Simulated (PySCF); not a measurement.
# CH₆B₂O₂: core binding energies at several levels of theory, part 2 of 3

PySCF 2.14.0. Atoms count from 0.

### 6 Core holes by ΔSCF: PBE, X2C

What the job is given:

```
{"job": {"kind": "xps", "xc": "PBE"}, "charge": 0, "multiplicity": 1}
B      1.758159    -0.581538     0.413118
O      0.627073    -0.055459    -0.056352
B     -0.438959     0.532695    -0.644572
O     -1.702454     0.235397    -0.283457
C     -2.041715    -0.691030     0.715918
H      2.300307    -0.056077     1.361654
H      2.203175    -1.581409    -0.108413
H     -0.270360     1.351617    -1.512738
H     -1.193269    -0.925066     1.377978
H     -2.859048    -0.273079     1.321801
H     -2.397138    -1.626688     0.255658
```

Method: delta-SCF UKS PBE, pcX-2 on the ionised atom, pcseg-1 elsewhere, spin-free X2C.

Output:

```text
ground state, core basis on atom 0 (B), 131 functions
  cycle   1  E = -241.63644246  |g| = 7.88e-01
  cycle   2  E = -241.16628016  |g| = 1.72e+00
  cycle   3  E = -241.75217447  |g| = 1.46e-01
  cycle   4  E = -241.75611308  |g| = 8.80e-02
  cycle   5  E = -241.75742959  |g| = 3.57e-02
  cycle   6  E = -241.75767094  |g| = 8.84e-03
  cycle   7  E = -241.75769076  |g| = 1.64e-03
  cycle   8  E = -241.75769083  |g| = 4.22e-04
  E(ground) = -241.75780902 Eh
hole in B 1s of atom 0
  cycle   1  E = -234.13555704  |g| = 1.16e+00
  cycle   2  E = -231.69757246  |g| = 2.19e+00
  cycle   3  E = -234.21987258  |g| = 8.34e-01
  cycle   4  E = -234.46455651  |g| = 4.18e-01
  cycle   5  E = -234.48743737  |g| = 3.37e-01
  cycle   6  E = -234.53719334  |g| = 8.19e-02
  cycle   7  E = -234.53958534  |g| = 2.93e-02
  cycle   8  E = -234.53997528  |g| = 6.03e-03
  cycle   9  E = -234.54000725  |g| = 2.00e-03
  cycle  10  E = -234.54001177  |g| = 1.36e-03
  cycle  11  E = -234.54001400  |g| = 7.70e-04
  cycle  12  E = -234.54001464  |g| = 9.48e-05
  E(ion) = -234.54013925 Eh   <S^2> = 0.7956   hole on atom = 1.000   binding energy = 196.403 eV
ground state, core basis on atom 1 (O), 131 functions
  cycle   1  E = -241.78995950  |g| = 1.16e-01
  cycle   2  E = -241.78868293  |g| = 9.38e-02
  cycle   3  E = -241.78867316  |g| = 9.53e-02
  cycle   4  E = -241.79023856  |g| = 9.96e-03
  cycle   5  E = -241.79025884  |g| = 2.23e-03
  cycle   6  E = -241.79025836  |g| = 3.89e-04
  E(ground) = -241.79022680 Eh
hole in O 1s of atom 1
  cycle   1  E = -221.18797936  |g| = 2.26e+00
  cycle   2  E = -220.38088104  |g| = 2.48e+00
  cycle   3  E = -221.83882425  |g| = 6.70e-01
  cycle   4  E = -221.80029633  |g| = 7.25e-01
  cycle   5  E = -222.00818596  |g| = 6.72e-02
  cycle   6  E = -222.00981242  |g| = 1.69e-02
  cycle   7  E = -222.00991508  |g| = 6.75e-03
  cycle   8  E = -222.00993673  |g| = 1.22e-03
  cycle   9  E = -222.00993809  |g| = 3.03e-04
  E(ion) = -222.01001157 Eh   <S^2> = 0.7561   hole on atom = 1.000   binding energy = 538.247 eV
ground state, core basis on atom 2 (B), 131 functions
  cycle   1  E = -241.75967067  |g| = 9.83e-02
  cycle   2  E = -241.75495419  |g| = 1.79e-01
  cycle   3  E = -241.76070196  |g| = 2.70e-02
  cycle   4  E = -241.76077538  |g| = 1.92e-02
  cycle   5  E = -241.76084642  |g| = 3.19e-03
  cycle   6  E = -241.76084878  |g| = 4.42e-04
  E(ground) = -241.76120919 Eh
hole in B 1s of atom 2
  cycle   1  E = -234.12698858  |g| = 1.18e+00
  cycle   2  E = -232.15969381  |g| = 2.02e+00
  cycle   3  E = -234.33342462  |g| = 5.61e-01
  cycle   4  E = -234.45460338  |g| = 4.40e-01
  cycle   5  E = -234.51060008  |g| = 2.41e-01
  cycle   6  E = -234.52880967  |g| = 1.10e-01
  cycle   7  E = -234.53348530  |g| = 2.50e-02
  cycle   8  E = -234.53375539  |g| = 3.75e-03
  cycle   9  E = -234.53376533  |g| = 8.56e-04
  cycle  10  E = -234.53376576  |g| = 4.46e-04
  E(ion) = -234.53409899 Eh   <S^2> = 0.7717   hole on atom = 1.000   binding energy = 196.660 eV
ground state, core basis on atom 3 (O), 131 functions
  cycle   1  E = -241.79008892  |g| = 1.16e-01
  cycle   2  E = -241.78916877  |g| = 8.02e-02
  cycle   3  E = -241.78872521  |g| = 9.51e-02
  cycle   4  E = -241.79031177  |g| = 9.62e-03
  cycle   5  E = -241.79033336  |g| = 2.51e-03
  cycle   6  E = -241.79033524  |g| = 4.72e-04
  E(ground) = -241.79061211 Eh
hole in O 1s of atom 3
  cycle   1  E = -221.20135401  |g| = 2.25e+00
  cycle   2  E = -218.06932985  |g| = 2.96e+00
  cycle   3  E = -218.85021715  |g| = 1.62e+00
  cycle   4  E = -221.79762633  |g| = 6.67e-01
  cycle   5  E = -221.95451822  |g| = 3.95e-01
  cycle   6  E = -222.00806598  |g| = 1.81e-01
  cycle   7  E = -222.02016027  |g| = 4.45e-02
  cycle   8  E = -222.02119375  |g| = 1.23e-02
  cycle   9  E = -222.02128256  |g| = 3.23e-03
  cycle  10  E = -222.02128997  |g| = 1.12e-03
  cycle  11  E = -222.02129015  |g| = 1.99e-04
  E(ion) = -222.02152226 Eh   <S^2> = 0.7564   hole on atom = 1.000   binding energy = 537.944 eV
ground state, core basis on atom 4 (C), 131 functions
  cycle   1  E = -241.76235213  |g| = 9.32e-02
  cycle   2  E = -241.75982877  |g| = 1.32e-01
  cycle   3  E = -241.76267828  |g| = 4.15e-02
  cycle   4  E = -241.76293701  |g| = 1.86e-02
  cycle   5  E = -241.76300542  |g| = 2.43e-03
  cycle   6  E = -241.76300669  |g| = 4.18e-04
  E(ground) = -241.76321104 Eh
hole in C 1s of atom 4
  cycle   1  E = -230.49910069  |g| = 1.51e+00
  cycle   2  E = -227.42972764  |g| = 2.58e+00
  cycle   3  E = -229.91144356  |g| = 1.56e+00
  cycle   4  E = -230.96553959  |g| = 4.31e-01
  cycle   5  E = -231.02206586  |g| = 2.30e-01
  cycle   6  E = -231.04068591  |g| = 3.78e-02
  cycle   7  E = -231.04136841  |g| = 1.85e-02
  cycle   8  E = -231.04148435  |g| = 9.92e-03
  cycle   9  E = -231.04152045  |g| = 2.05e-03
  cycle  10  E = -231.04152239  |g| = 3.76e-04
  E(ion) = -231.04170754 Eh   <S^2> = 0.7618   hole on atom = 1.000   binding energy = 291.747 eV
```

Run time: 11 s. Hardware: 1 thread of Intel Xeon 6975P-C, shared host; peak memory 0.49 GiB.

The holes in one table. −ε is the ground-state orbital energy:

```
     hole  stands for                environment  ΔSCF (eV)  −ε (eV)   ⟨S²⟩
B1s on B0          B0     boron bonded to O, 2 H     196.40    178.1  0.796
O1s on O1          O1       oxygen bonded to 2 B     538.25    511.6  0.756
B1s on B2          B2     boron bonded to 2 O, H     196.66    178.4  0.772
O1s on O3          O3      oxygen bonded to C, B     537.94    511.2  0.756
C1s on C4          C4  methyl carbon bonded to O     291.75    270.6  0.762
```

### 7 X-ray photoelectron lines: HF, X2C

The job, as its differences from that of step 6:

```diff
@@ -1,2 +1,2 @@
-{"job": {"kind": "xps", "xc": "PBE"}, "charge": 0, "multiplicity": 1}
+{"job": {"kind": "xps", "xc": "HF"}, "charge": 0, "multiplicity": 1}
 B      1.758159    -0.581538     0.413118
```

Level: delta-SCF UKS HF, pcX-2 on the ionised atom, pcseg-1 elsewhere, spin-free X2C.

Output:

```text
ground state, core basis on atom 0 (B), 131 functions
  cycle   1  E = -240.55689227  |g| = 6.15e-01
  cycle   2  E = -240.63317677  |g| = 3.16e-01
  cycle   3  E = -240.65167191  |g| = 6.50e-02
  cycle   4  E = -240.65286802  |g| = 1.07e-02
  cycle   5  E = -240.65290558  |g| = 2.53e-03
  cycle   6  E = -240.65290789  |g| = 6.53e-04
  cycle   7  E = -240.65290805  |g| = 2.03e-04
  E(ground) = -240.65290805 Eh
hole in B 1s of atom 0
  cycle   1  E = -233.00814126  |g| = 1.14e+00
  cycle   2  E = -233.31481377  |g| = 4.15e-01
  cycle   3  E = -233.37852989  |g| = 1.40e-01
  cycle   4  E = -233.38600597  |g| = 4.13e-02
  cycle   5  E = -233.38690964  |g| = 1.44e-02
  cycle   6  E = -233.38730285  |g| = 1.05e-02
  cycle   7  E = -233.38766855  |g| = 7.77e-03
  cycle   8  E = -233.38792317  |g| = 6.08e-03
  cycle   9  E = -233.38815097  |g| = 4.79e-03
  cycle  10  E = -233.38839343  |g| = 2.87e-03
  cycle  11  E = -233.38847987  |g| = 1.19e-03
  cycle  12  E = -233.38848320  |g| = 4.57e-04
  E(ion) = -233.38848320 Eh   <S^2> = 0.8524   hole on atom = 1.000   binding energy = 197.675 eV
ground state, core basis on atom 1 (O), 131 functions
  cycle   1  E = -240.68980613  |g| = 3.63e-02
  cycle   2  E = -240.68993054  |g| = 7.52e-03
  cycle   3  E = -240.68993932  |g| = 4.73e-03
  cycle   4  E = -240.68994287  |g| = 4.66e-04
  E(ground) = -240.68994287 Eh
hole in O 1s of atom 1
  cycle   1  E = -220.09823683  |g| = 2.21e+00
  cycle   2  E = -220.64376692  |g| = 1.12e+00
  cycle   3  E = -220.90462187  |g| = 1.00e-01
  cycle   4  E = -220.90745989  |g| = 2.90e-02
  cycle   5  E = -220.90783680  |g| = 1.38e-02
  cycle   6  E = -220.90799114  |g| = 4.06e-03
  cycle   7  E = -220.90800811  |g| = 9.37e-04
  cycle   8  E = -220.90800904  |g| = 2.29e-04
  E(ion) = -220.90800904 Eh   <S^2> = 0.7658   hole on atom = 1.000   binding energy = 538.294 eV
ground state, core basis on atom 2 (B), 131 functions
  cycle   1  E = -240.65690255  |g| = 5.06e-02
  cycle   2  E = -240.65719305  |g| = 3.01e-02
  cycle   3  E = -240.65734594  |g| = 3.38e-03
  cycle   4  E = -240.65734872  |g| = 7.17e-04
  cycle   5  E = -240.65734885  |g| = 2.73e-04
  E(ground) = -240.65734885 Eh
hole in B 1s of atom 2
  cycle   1  E = -232.99851353  |g| = 1.15e+00
  cycle   2  E = -233.28316024  |g| = 4.71e-01
  cycle   3  E = -233.36567349  |g| = 1.39e-01
  cycle   4  E = -233.37303656  |g| = 3.41e-02
  cycle   5  E = -233.37369427  |g| = 1.33e-02
  cycle   6  E = -233.37396388  |g| = 8.14e-03
  cycle   7  E = -233.37412341  |g| = 5.03e-03
  cycle   8  E = -233.37418840  |g| = 2.86e-03
  cycle   9  E = -233.37421770  |g| = 1.48e-03
  cycle  10  E = -233.37422583  |g| = 8.78e-04
  cycle  11  E = -233.37422914  |g| = 4.32e-04
  E(ion) = -233.37422914 Eh   <S^2> = 0.7832   hole on atom = 1.000   binding energy = 198.184 eV
ground state, core basis on atom 3 (O), 131 functions
  cycle   1  E = -240.68992520  |g| = 3.59e-02
  cycle   2  E = -240.69003487  |g| = 7.83e-03
  cycle   3  E = -240.69004346  |g| = 4.67e-03
  cycle   4  E = -240.69004707  |g| = 4.62e-04
  E(ground) = -240.69004707 Eh
hole in O 1s of atom 3
  cycle   1  E = -220.10821265  |g| = 2.20e+00
  cycle   2  E = -220.63643327  |g| = 1.15e+00
  cycle   3  E = -220.91491645  |g| = 1.07e-01
  cycle   4  E = -220.91819185  |g| = 2.66e-02
  cycle   5  E = -220.91855800  |g| = 1.43e-02
  cycle   6  E = -220.91873177  |g| = 5.30e-03
  cycle   7  E = -220.91876276  |g| = 1.62e-03
  cycle   8  E = -220.91876573  |g| = 5.28e-04
  cycle   9  E = -220.91876606  |g| = 1.67e-04
  E(ion) = -220.91876606 Eh   <S^2> = 0.7677   hole on atom = 1.000   binding energy = 538.004 eV
ground state, core basis on atom 4 (C), 131 functions
  cycle   1  E = -240.65751775  |g| = 4.40e-02
  cycle   2  E = -240.65769716  |g| = 2.61e-02
  cycle   3  E = -240.65781351  |g| = 2.83e-03
  cycle   4  E = -240.65781536  |g| = 6.14e-04
  cycle   5  E = -240.65781547  |g| = 2.73e-04
  E(ground) = -240.65781547 Eh
hole in C 1s of atom 4
  cycle   1  E = -229.36652194  |g| = 1.48e+00
  cycle   2  E = -229.72198367  |g| = 7.47e-01
  cycle   3  E = -229.89775063  |g| = 1.18e-01
  cycle   4  E = -229.90316634  |g| = 3.48e-02
  cycle   5  E = -229.90390895  |g| = 1.81e-02
  cycle   6  E = -229.90446500  |g| = 1.10e-02
  cycle   7  E = -229.90480147  |g| = 4.40e-03
  cycle   8  E = -229.90484576  |g| = 2.03e-03
  cycle   9  E = -229.90485251  |g| = 9.23e-04
  cycle  10  E = -229.90485416  |g| = 4.61e-04
  E(ion) = -229.90485416 Eh   <S^2> = 0.7938   hole on atom = 1.000   binding energy = 292.603 eV
```

Run time: 9.2 s. Hardware: 1 thread of Intel Xeon 6975P-C, shared host; peak memory 0.49 GiB.

Binding energies by hole, beside the orbital energy of the ground state; the difference holds orbital relaxation and, for a density functional, its self-interaction error:

```
     hole  stands for                environment          ΔSCF (eV)  −ε (eV)   ⟨S²⟩
B1s on B0          B0     boron bonded to O, 2 H  197.68 (doubtful)    208.0  0.852
O1s on O1          O1       oxygen bonded to 2 B             538.29    560.3  0.766
B1s on B2          B2     boron bonded to 2 O, H             198.18    208.4  0.783
O1s on O3          O3      oxygen bonded to C, B             538.00    560.1  0.768
C1s on C4          C4  methyl carbon bonded to O             292.60    307.2  0.794
```

Doubtful: the ion did not converge, its hole moved, or its ⟨S²⟩ is well above 0.75.

### 8 X-ray photoelectron lines: SCAN, X2C

The job, as its differences from that of step 7:

```diff
@@ -1,2 +1,2 @@
-{"job": {"kind": "xps", "xc": "HF"}, "charge": 0, "multiplicity": 1}
+{"job": {"kind": "xps", "basis": "pcX-1"}, "charge": 0, "multiplicity": 1}
 B      1.758159    -0.581538     0.413118
```

With the program's defaults for keys left out, this is: delta-SCF UKS SCAN, pcX-1 on the ionised atom, pcseg-1 elsewhere, spin-free X2C.

Output:

```text
ground state, core basis on atom 0 (B), 110 functions
  cycle   1  E = -241.83552350  |g| = 7.33e-01
  cycle   2  E = -241.57400593  |g| = 1.37e+00
  cycle   3  E = -241.93448185  |g| = 1.14e-01
  cycle   4  E = -241.93689287  |g| = 5.74e-02
  cycle   5  E = -241.93747465  |g| = 2.31e-02
  cycle   6  E = -241.93757142  |g| = 6.04e-03
  cycle   7  E = -241.93757928  |g| = 1.27e-03
  cycle   8  E = -241.93757986  |g| = 4.01e-04
  E(ground) = -241.95006619 Eh
hole in B 1s of atom 0
  cycle   1  E = -234.29650259  |g| = 1.15e+00
  cycle   2  E = -232.29785641  |g| = 1.91e+00
  cycle   3  E = -234.38053349  |g| = 7.97e-01
  cycle   4  E = -234.63703832  |g| = 3.05e-01
  cycle   5  E = -234.65494888  |g| = 2.75e-01
  cycle   6  E = -234.68535894  |g| = 7.12e-02
  cycle   7  E = -234.68714786  |g| = 2.43e-02
  cycle   8  E = -234.68740617  |g| = 7.82e-03
  cycle   9  E = -234.68746613  |g| = 2.76e-03
  cycle  10  E = -234.68748088  |g| = 1.88e-03
  cycle  11  E = -234.68748848  |g| = 1.19e-03
  cycle  12  E = -234.68749028  |g| = 5.26e-04
  cycle  13  E = -234.68749064  |g| = 1.06e-04
  E(ion) = -234.69931555 Eh   <S^2> = 0.8077   hole on atom = 1.000   binding energy = 197.303 eV
ground state, core basis on atom 1 (O), 110 functions
  cycle   1  E = -241.94157355  |g| = 3.16e-02
  cycle   2  E = -241.94126396  |g| = 4.89e-02
  cycle   3  E = -241.94166232  |g| = 8.99e-03
  cycle   4  E = -241.94167332  |g| = 4.03e-03
  cycle   5  E = -241.94167644  |g| = 5.68e-04
  cycle   6  E = -241.94167670  |g| = 7.09e-05
  E(ground) = -241.94985649 Eh
hole in O 1s of atom 1
  cycle   1  E = -221.31075072  |g| = 2.23e+00
  cycle   2  E = -220.87391641  |g| = 2.16e+00
  cycle   3  E = -222.00869696  |g| = 5.54e-01
  cycle   4  E = -222.00992427  |g| = 5.29e-01
  cycle   5  E = -222.11840964  |g| = 4.91e-02
  cycle   6  E = -222.11932814  |g| = 9.87e-03
  cycle   7  E = -222.11936248  |g| = 5.06e-03
  cycle   8  E = -222.11937632  |g| = 1.23e-03
  cycle   9  E = -222.11937658  |g| = 3.33e-04
  E(ion) = -222.12853804 Eh   <S^2> = 0.7607   hole on atom = 1.000   binding energy = 539.366 eV
ground state, core basis on atom 2 (B), 110 functions
  cycle   1  E = -241.93810348  |g| = 4.53e-02
  cycle   2  E = -241.93728187  |g| = 7.82e-02
  cycle   3  E = -241.93840303  |g| = 9.78e-03
  cycle   4  E = -241.93841731  |g| = 4.96e-03
  cycle   5  E = -241.93842266  |g| = 1.19e-03
  cycle   6  E = -241.93842193  |g| = 2.47e-04
  E(ground) = -241.95104547 Eh
hole in B 1s of atom 2
  cycle   1  E = -234.28519804  |g| = 1.17e+00
  cycle   2  E = -232.70664769  |g| = 1.81e+00
  cycle   3  E = -234.50770982  |g| = 5.12e-01
  cycle   4  E = -234.62234561  |g| = 3.62e-01
  cycle   5  E = -234.66215813  |g| = 1.87e-01
  cycle   6  E = -234.67418603  |g| = 7.07e-02
  cycle   7  E = -234.67610066  |g| = 2.07e-02
  cycle   8  E = -234.67632826  |g| = 5.73e-03
  cycle   9  E = -234.67637440  |g| = 2.80e-03
  cycle  10  E = -234.67638669  |g| = 1.13e-03
  cycle  11  E = -234.67638737  |g| = 3.35e-04
  E(ion) = -234.68867455 Eh   <S^2> = 0.7930   hole on atom = 1.000   binding energy = 197.619 eV
ground state, core basis on atom 3 (O), 110 functions
  cycle   1  E = -241.94010941  |g| = 2.39e-02
  cycle   2  E = -241.94007003  |g| = 1.95e-02
  cycle   3  E = -241.94010670  |g| = 1.36e-02
  cycle   4  E = -241.94013765  |g| = 1.96e-03
  cycle   5  E = -241.94013804  |g| = 6.23e-04
  cycle   6  E = -241.94013754  |g| = 9.41e-05
  E(ground) = -241.94905089 Eh
hole in O 1s of atom 3
  cycle   1  E = -221.32322709  |g| = 2.22e+00
  cycle   2  E = -220.77407951  |g| = 2.21e+00
  cycle   3  E = -222.03404108  |g| = 5.14e-01
  cycle   4  E = -222.05724730  |g| = 4.31e-01
  cycle   5  E = -222.12969001  |g| = 6.97e-02
  cycle   6  E = -222.13136339  |g| = 1.79e-02
  cycle   7  E = -222.13153682  |g| = 4.96e-03
  cycle   8  E = -222.13154930  |g| = 1.09e-03
  cycle   9  E = -222.13155017  |g| = 3.29e-04
  E(ion) = -222.14208502 Eh   <S^2> = 0.7616   hole on atom = 1.000   binding energy = 538.975 eV
ground state, core basis on atom 4 (C), 110 functions
  cycle   1  E = -241.93734342  |g| = 3.75e-02
  cycle   2  E = -241.93694228  |g| = 5.55e-02
  cycle   3  E = -241.93760207  |g| = 9.64e-03
  cycle   4  E = -241.93761260  |g| = 5.54e-03
  cycle   5  E = -241.93762018  |g| = 1.00e-03
  cycle   6  E = -241.93761897  |g| = 2.47e-04
  E(ground) = -241.94873951 Eh
hole in C 1s of atom 4
  cycle   1  E = -230.63848515  |g| = 1.49e+00
  cycle   2  E = -227.92995456  |g| = 2.35e+00
  cycle   3  E = -230.43589451  |g| = 1.26e+00
  cycle   4  E = -231.10910948  |g| = 4.17e-01
  cycle   5  E = -231.17182144  |g| = 1.65e-01
  cycle   6  E = -231.18132388  |g| = 3.03e-02
  cycle   7  E = -231.18180780  |g| = 1.22e-02
  cycle   8  E = -231.18188229  |g| = 5.54e-03
  cycle   9  E = -231.18189456  |g| = 2.69e-03
  cycle  10  E = -231.18189996  |g| = 1.31e-03
  cycle  11  E = -231.18190102  |g| = 2.94e-04
  E(ion) = -231.19240342 Eh   <S^2> = 0.7714   hole on atom = 1.000   binding energy = 292.695 eV
```

It took 13 s on 1 thread of Intel Xeon 6975P-C, shared host; peak memory 0.49 GiB.

The holes in one table. −ε is the ground-state orbital energy:

```
     hole  stands for                environment  ΔSCF (eV)  −ε (eV)   ⟨S²⟩
B1s on B0          B0     boron bonded to O, 2 H     197.30    181.0  0.808
O1s on O1          O1       oxygen bonded to 2 B     539.37    517.3  0.761
B1s on B2          B2     boron bonded to 2 O, H     197.62    181.3  0.793
O1s on O3          O3      oxygen bonded to C, B     538.97    517.0  0.762
C1s on C4          C4  methyl carbon bonded to O     292.69    275.1  0.771
```

[end of part 2 of 3]
